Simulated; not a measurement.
**BHLYP/def2-SVPD (core potential) run of CH3FSn (SMILES [CH3][Sn][F])**

What is the vertical ionisation energy of CH3FSn at BHLYP/def2-SVPD (core potential)? 

Program for the calculation: unnamed code.

41 further runs of the same task are left out: 41 set aside as unsound or not needed. Runs told in other sessions of the task aren't counted.

**1. The system as given**

The species is CH3FSn (6 atoms), meant as a singlet with charge 0. SMILES: `[CH3][Sn][F]`. The shape is that of a PBE0-D4/def2-TZVP optimisation.

Bond lengths: C1–Sn2 2.175 Å, Sn2–F3 1.952 Å, C1–H4 1.094 Å, C1–H5 1.094 Å, C1–H6 1.092 Å. Angles: C1–Sn2–F3 92.9°, Sn2–C1–H4 108.9°, Sn2–C1–H5 108.8°, Sn2–C1–H6 113.1°, H4–C1–H5 107.3°, H4–C1–H6 109.3°, H5–C1–H6 109.2°.

**2. The energy at BHLYP/def2-SVPD (core potential)**

The input, in.yaml:

```yaml
crystal:
  periodic: [false, false, false]
  atoms:
    - {symbol: C, position_ang: [-0.389800, 0.421200, -0.282900]}
    - {symbol: Sn, position_ang: [0.257100, -0.620500, 1.513600]}
    - {symbol: F, position_ang: [1.621600, -1.634100, 0.554100]}
    - {symbol: H, position_ang: [-0.684900, -0.317800, -1.033900]}
    - {symbol: H, position_ang: [0.458100, 0.979400, -0.691900]}
    - {symbol: H, position_ang: [-1.220000, 1.107700, -0.105200]}
basis:
  gaussian:
    orbitals: def2-SVPD
total_charge: 0
hamiltonian:
  xc: {name: BHLYP}
accuracy: high
output: {orbitals: {seedname: orbitals}}
```

Launch:

```bash
$ dft run in.yaml --threads 1 --pin off --max-ram 2610MiB --events-out events.jsonl --progress --plain --runs-dir runs
```

The program printed:

```text
Warning: RAYON_NUM_THREADS=1 ignored (pool sized by the plan → 1); use --threads N
Functional definition: BHLYP
  name "BHLYP"
  parameter a = 0.5
  exchange = (1 - a)*b88_x + a*exact_x
  correlation = lyp_c
2143 factors; integrals over basis functions are off by at most 3.3e-9 eV
mean field evaluation 1: about -9622.5204 eV, gradient 5.3e1 eV
mean field evaluation 2: about -9618.7150 eV, gradient 7.1e1 eV
mean field evaluation 4: about -9628.5148 eV, gradient 2.7e0 eV
mean field evaluation 8: about -9628.6565 eV, gradient 1.8e-1 eV
mean field evaluation 16: about -9628.6566 eV, gradient 1.1e-5 eV
mean field -9628.65657436 eV, -353.8466025697 hartree, gradient 6.7e-8 eV, S^2 0.000000; 0 other end points of the search recorded, 0 dependent functions left out
reference -9628.65659910 eV, -353.8466034789 hartree; 20, 20 occupied and 79, 79 virtual orbitals, 2143 factors
Total energy: -9628.65659910 eV, -353.8466034789 hartree
```

It took 7.8 s on 1 thread of Arm Neoverse V2, shared host; peak memory 0.33 GiB.

**3. The doublet cation**

Edit in.yaml of step 2 so:

```diff
@@ -12,3 +12,7 @@
     orbitals: def2-SVPD
-total_charge: 0
+total_charge: 1
+magnetization:
+  spin_polarized: true
+  initial_magnetization: 1
+output: {orbitals: {seedname: orbitals}}
 hamiltonian:
@@ -16,2 +20 @@
 accuracy: high
-output: {orbitals: {seedname: orbitals}}
```

Launch:

```bash
$ dft run in.yaml --threads 1 --pin off --max-ram 2610MiB --events-out events.jsonl --progress --plain --runs-dir runs
```

The program printed:

```text
Warning: RAYON_NUM_THREADS=1 ignored (pool sized by the plan → 1); use --threads N
Functional definition: BHLYP
  name "BHLYP"
  parameter a = 0.5
  exchange = (1 - a)*b88_x + a*exact_x
  correlation = lyp_c
2143 factors; integrals over basis functions are off by at most 3.3e-9 eV
mean field evaluation 1: about -9604.7564 eV, gradient 5.9e1 eV
mean field evaluation 2: about -9509.0869 eV, gradient 1.5e2 eV
mean field evaluation 4: about -9619.2142 eV, gradient 9.9e0 eV
mean field evaluation 8: about -9619.7753 eV, gradient 1.6e-1 eV
mean field evaluation 16: about -9619.7759 eV, gradient 2.9e-4 eV
mean field -9619.77594196 eV, -353.5202453486 hartree, gradient 4.9e-8 eV, S^2 0.765573; 0 other end points of the search recorded, 0 dependent functions left out
reference -9619.77596735 eV, -353.5202462819 hartree; 20, 19 occupied and 79, 80 virtual orbitals, 2143 factors
Total energy: -9619.77596735 eV, -353.5202462819 hartree
```

Run time: 14 s. Hardware: 1 thread of Arm Neoverse V2, shared host; peak memory 0.45 GiB.

**4. Summary of results**

Level: BHLYP/def2-SVPD (core potential).

| quantity | value |
| --- | --- |
| singlet CH3FSn: total energy | -353.84660 Eh |
| singlet CH3FSn: HOMO energy | -7.67 eV |
| singlet CH3FSn: LUMO energy | -1.86 eV |
| singlet CH3FSn: HOMO–LUMO gap | 5.80 eV |
| doublet cation: total energy | -353.52025 Eh |
| doublet cation: HOMO energy (highest over α and β) | -15.34 eV |
| doublet cation: LUMO energy (lowest over α and β) | -10.14 eV |
| doublet cation: ⟨S²⟩ | 0.766 |
| vertical ionisation energy (to the doublet cation) | 8.881 eV |

**Reading.** Removing an electron at fixed nuclei costs 8.88 eV (857 kJ/mol). The negative HOMO energy of the first species, 7.67 eV, lies 1.22 eV below that difference.
